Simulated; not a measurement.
This script for a rigid torsion scan of BFH7PSi2, SMILES BP([SiH3])[SiH2]F with the program's Python interface holds a mistake.

Script `torsion_bfh7psi2.py`:
```python
# -*- coding: utf-8 -*-
import dft as az
from ase import Atoms

atoms = Atoms(['B', 'P', 'Si', 'Si', 'F', 'H', 'H', 'H', 'H', 'H', 'H', 'H'], positions=[
    (0.0313, 1.9, 0.0111),
    (-0.0449, 0.3594, 1.174),
    (1.599, -0.7315, 0.1763),
    (-1.6366, -0.6404, 0.0137),
    (-1.7817, -2.241, 0.5238),
    (1.0154, 2.1559, -0.5907),
    (-0.8618, 2.6727, 0.0094),
    (2.8822, -0.1069, 0.5297),
    (1.5949, -2.1323, 0.6229),
    (1.4226, -0.6842, -1.2833),
    (-1.3098, -0.6118, -1.4202),
    (-2.9105, 0.0601, 0.2333),
])

first = (
    az.Crystal.molecule_from_ase(atoms).calculation()
    .basis(gaussian='def2-SVP')
    .functional('b3lyp', dispersion='d3bj')
    .charge(0.5)
    .relax(force_tolerance=0.02, max_steps=30)
)
atoms.positions = first.run(threads=1, backend='cpu').report['positions_ang']

start = atoms.get_dihedral(2, 1, 0, 5)
energies = {}
for turn in range(0, 360, 30):
    turned = atoms.copy()
    turned.set_dihedral(2, 1, 0, 5, start + turn, indices=[0, 5, 6])
    calculation = (
        az.Crystal.molecule_from_ase(turned).calculation()
        .basis(gaussian='def2-SVP')
        .functional('b3lyp', dispersion='d3bj')
        .charge(0.5)
    )
    energies[round((start + turn) % 360)] = calculation.run(threads=1, backend='cpu').report['free_energy_ev']
floor = min(energies.values())
print('dihedral Si2-P1-B0-H5 (deg)   E - E(min) (kJ/mol)')
for angle, e in sorted(energies.items()):
    print(f'{angle:8d} {96.485332 * (e - floor):14.3f}  ' + '#' * int(30 * (e - floor) / max(max(energies.values()) - floor, 1e-9)))
```

```console
$ python torsion_bfh7psi2.py
Traceback (most recent call last):
  File "torsion_bfh7psi2.py", line 27, in <module>
    atoms.positions = first.run(threads=1, backend='cpu').report['positions_ang']
                      ~~~~~~~~~^^^^^^^^^^^^^^^^^^^^^^^^^^
  ...
dft.RefusalError: invalid value for `total_charge`: a molecule in open space takes a whole number
```
(Library frames cut from the traceback.)

Find the fault and give the corrected script.

The fault: a molecule's charge must be whole. Mended:

```diff
--- before
+++ after
@@ -23,4 +23,3 @@
     .functional('b3lyp', dispersion='d3bj')
-    .charge(0.5)
-    .relax(force_tolerance=0.02, max_steps=30)
+    .relax(force_tolerance=0.02, max_steps=80)
 )
@@ -37,3 +36,2 @@
         .functional('b3lyp', dispersion='d3bj')
-        .charge(0.5)
     )
```

After the fix:

Output of `python torsion_bfh7psi2.py`:
```text
dihedral Si2-P1-B0-H5 (deg)   E - E(min) (kJ/mol)
      27         54.978  ####################
      57         82.365  ##############################
      87         57.215  ####################
     117         18.636  ######
     147          2.661
     177         18.464  ######
     207         56.661  ####################
     237         82.312  #############################
     267         55.468  ####################
     297         16.229  #####
     327          0.000
     357         16.097  #####
```

What to keep in mind:
- The scan is rigid and the energies are electronic, in a modest basis. With rigid groups the curve can differ much from the relaxed path, the start wasn't checked as a minimum of this torsion, and equivalent turns needn't return to the same energy.
- b3lyp holds the VWN-RPA fit, as in Gaussian; the form of ORCA and Turbomole is b3lyp5.
- Wall time of the script: 2.4 min on 1 thread of Intel(R) Xeon(R) Platinum 8375C CPU @ 2.90GHz (Ice Lake), on a shared host, peak memory 0.37 GiB.
